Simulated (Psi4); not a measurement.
# wB97M-V/def2-TZVP (core potential) run of HgH2 (SMILES [H][Hg][H])

What is the vertical singlet–triplet gap of HgH2 at wB97M-V/def2-TZVP (core potential)? 

The calculation is run with Psi4 1.11.

### 1 Starting point

The species is HgH2 (3 atoms), meant as a singlet with charge 0. SMILES: `[H][Hg][H]`. The shape comes from GFN2-xTB, which is rough for such elements, and wasn't checked as a minimum.

Bond lengths: Hg1–H2 1.733 Å, Hg1–H3 1.736 Å. Angles: H2–Hg1–H3 180.0°.

### 2 A single-point energy at wB97M-V/def2-TZVP (core potential)

The input, h2hg_ase.py:

```python
import numpy as np
from ase.calculators.psi4 import Psi4
from ase import Atoms

mol = Atoms(['Hg', 'H', 'H'], positions=[
    [0.000190, 0.000100, 0.001060],
    [-0.019640, -0.024220, 1.733430],
    [0.019450, 0.024120, -1.734490],
])
calc = Psi4(atoms=mol, method='wb97m-v', basis='def2-TZVP', memory='1600MB', num_threads=1, charge=0, multiplicity=1, label='psi4-calc')
calc.psi4.set_options({'puream': True, 'e_convergence': 1e-09, 'd_convergence': 1e-08, 'scf_type': 'pk', 'dft_radial_points': 99, 'dft_spherical_points': 590})
mol.calc = calc

print(f'energy: {mol.get_potential_energy():.6f} eV')
```

Launch:

```bash
$ python h2hg_ase.py
```

psi4-calc.dat:

```text
[...]
    !!!  WARNING: ECP capability is in beta. Please check occupations closely.  !!!
[...]
  Running in c1 symmetry.
[...]
  Nuclear repulsion =   12.357984899491246
[...]
  Multiplicity = 1
[...]
  Nalpha       = 11
  Nbeta        = 11
[...]
    Number of basis functions: 55
[...]
   @RKS iter   1:  -154.53155657228859   -8.01668e-01   2.93397e-03 DIIS/ADIIS
[...]
   @RKS iter   9:  -154.55931167399575   -1.94973e-11   5.19471e-09 DIIS
[...]
    Orbital Energies [Eh]
    ---------------------
    Doubly Occupied:
       1A     -4.626555     2A     -2.757898     3A     -2.755159
       4A     -2.755159     5A     -0.620589     6A     -0.572674
       7A     -0.572674     8A     -0.569862     9A     -0.569862
      10A     -0.448423    11A     -0.371069
[...]
  @RKS Final Energy:  -154.55931167399575
   => Energetics <=
    Nuclear Repulsion Energy =             12.3579848994912460
    One-Electron Energy =                -294.9717891019001854
    Two-Electron Energy =                 137.6050846985907867
    DFT Exchange-Correlation Energy =      -9.6349673116345027
    Empirical Dispersion Energy =           0.0000000000000000
    VV10 Nonlocal Energy =                  0.0843751414568908
    Total Energy =                       -154.5593116739957509
[...]
 Multipole Moments:
 ------------------------------------------------------------------------------------
     Multipole            Electronic (a.u.)      Nuclear  (a.u.)        Total (a.u.)
 ------------------------------------------------------------------------------------
 L = 1.  Multiply by 2.5417464519 to convert [e a0] to [Debye]
 Dipole X            :          0.0011067           -0.0009601            0.0001466
 Dipole Y            :          0.0005659           -0.0005053            0.0000606
 Dipole Z            :          0.0083748           -0.0053561            0.0030187
 Magnitude           :                                                    0.0030228
[...]
```

On the terminal:

```text
energy: -4205.773094 eV
```

It took 19 s on 1 thread of Intel Xeon Platinum 8488C (Sapphire Rapids), shared host; peak memory 0.86 GiB.

### 3 The triplet, same level

The input, job.inp:

```
memory 1600 mb

molecule m {
  0 3
  Hg     0.00035905     0.00018897     0.00200311
  H     -0.03711422    -0.04576917     3.27570796
  H      0.03675517     0.04558019    -3.27771107
  units au
  symmetry c1
}

set basis def2-TZVP
set reference uks
set puream true
set e_convergence 1e-09
set d_convergence 1e-08
set scf_type pk
set dft_radial_points 99
set dft_spherical_points 590
set maxiter 200

energy('wb97m-v')
```

Launch:

```bash
$ psi4 -i job.inp -o job.out -n 1
```

job.out:

```text
[...]
    !!!  WARNING: ECP capability is in beta. Please check occupations closely.  !!!
[...]
  Running in c1 symmetry.
[...]
  Nuclear repulsion =   12.357984890175651
[...]
  Multiplicity = 3
[...]
  Nalpha       = 12
  Nbeta        = 10
[...]
    Number of basis functions: 55
[...]
   @UKS iter   1:  -154.32235591758936   -5.92947e-01   2.08397e-03 DIIS/ADIIS
[...]
   @UKS iter  19:  -154.33844806852829   -4.29168e-12   7.41244e-09 DIIS
[...]
   @S^2 Observed:                2.022066468E+00
[...]
    Orbital Energies [Eh]
    ---------------------
    Alpha Occupied:
       1A     -4.654310     2A     -2.797390     3A     -2.781240
       4A     -2.773222     5A     -0.698341     6A     -0.611869
       7A     -0.605045     8A     -0.587267     9A     -0.587034
      10A     -0.501861    11A     -0.497257    12A     -0.166302
    Alpha Virtual:
      13A      0.004825    14A      0.009917    15A      0.074643
      16A      0.166992    17A      0.171051    18A      0.177370
      19A      0.261053    20A      0.337617    21A      0.339352
      22A      0.346323    23A      0.385809    24A      0.386400
      25A      0.409887    26A      0.668049    27A      1.014856
[...]
  @UKS Final Energy:  -154.33844806852829
   => Energetics <=
    Nuclear Repulsion Energy =             12.3579848901756506
    One-Electron Energy =                -294.0580848795285647
    Two-Electron Energy =                 136.8507882796926083
    DFT Exchange-Correlation Energy =      -9.5727219331722271
    Empirical Dispersion Energy =           0.0000000000000000
    VV10 Nonlocal Energy =                  0.0835855743042287
    Total Energy =                       -154.3384480685282938
[...]
 Multipole Moments:
 ------------------------------------------------------------------------------------
     Multipole            Electronic (a.u.)      Nuclear  (a.u.)        Total (a.u.)
 ------------------------------------------------------------------------------------
 L = 1.  Multiply by 2.5417464519 to convert [e a0] to [Debye]
 Dipole X            :         -0.0049703            0.0010844           -0.0038860
 Dipole Y            :         -0.0034317           -0.0053563           -0.0087879
 Dipole Z            :          0.0010142            0.0000000            0.0010142
 Magnitude           :                                                    0.0096621
[...]
```

Wall time 38 s (1 thread of Intel Xeon Platinum 8488C (Sapphire Rapids), shared host); peak memory 0.84 GiB.

### 4 What came out

At wB97M-V/def2-TZVP (core potential):

| quantity | value |
| --- | --- |
| singlet: total energy | -154.55931 Eh |
| singlet: dipole moment | 0.01 D |
| singlet: HOMO energy | -10.10 eV |
| singlet: LUMO energy | 0.40 eV |
| singlet: HOMO–LUMO gap | 10.49 eV |
| triplet: total energy | -154.33845 Eh |
| triplet: dipole moment | 0.02 D |
| triplet: HOMO energy (highest over α and β) | -4.53 eV |
| triplet: ⟨S²⟩ | 2.022 |
| vertical energy of the triplet above the singlet | 6.010 eV |

**Reading.** At this shape the triplet lies 6.01 eV (580 kJ/mol) above the singlet.
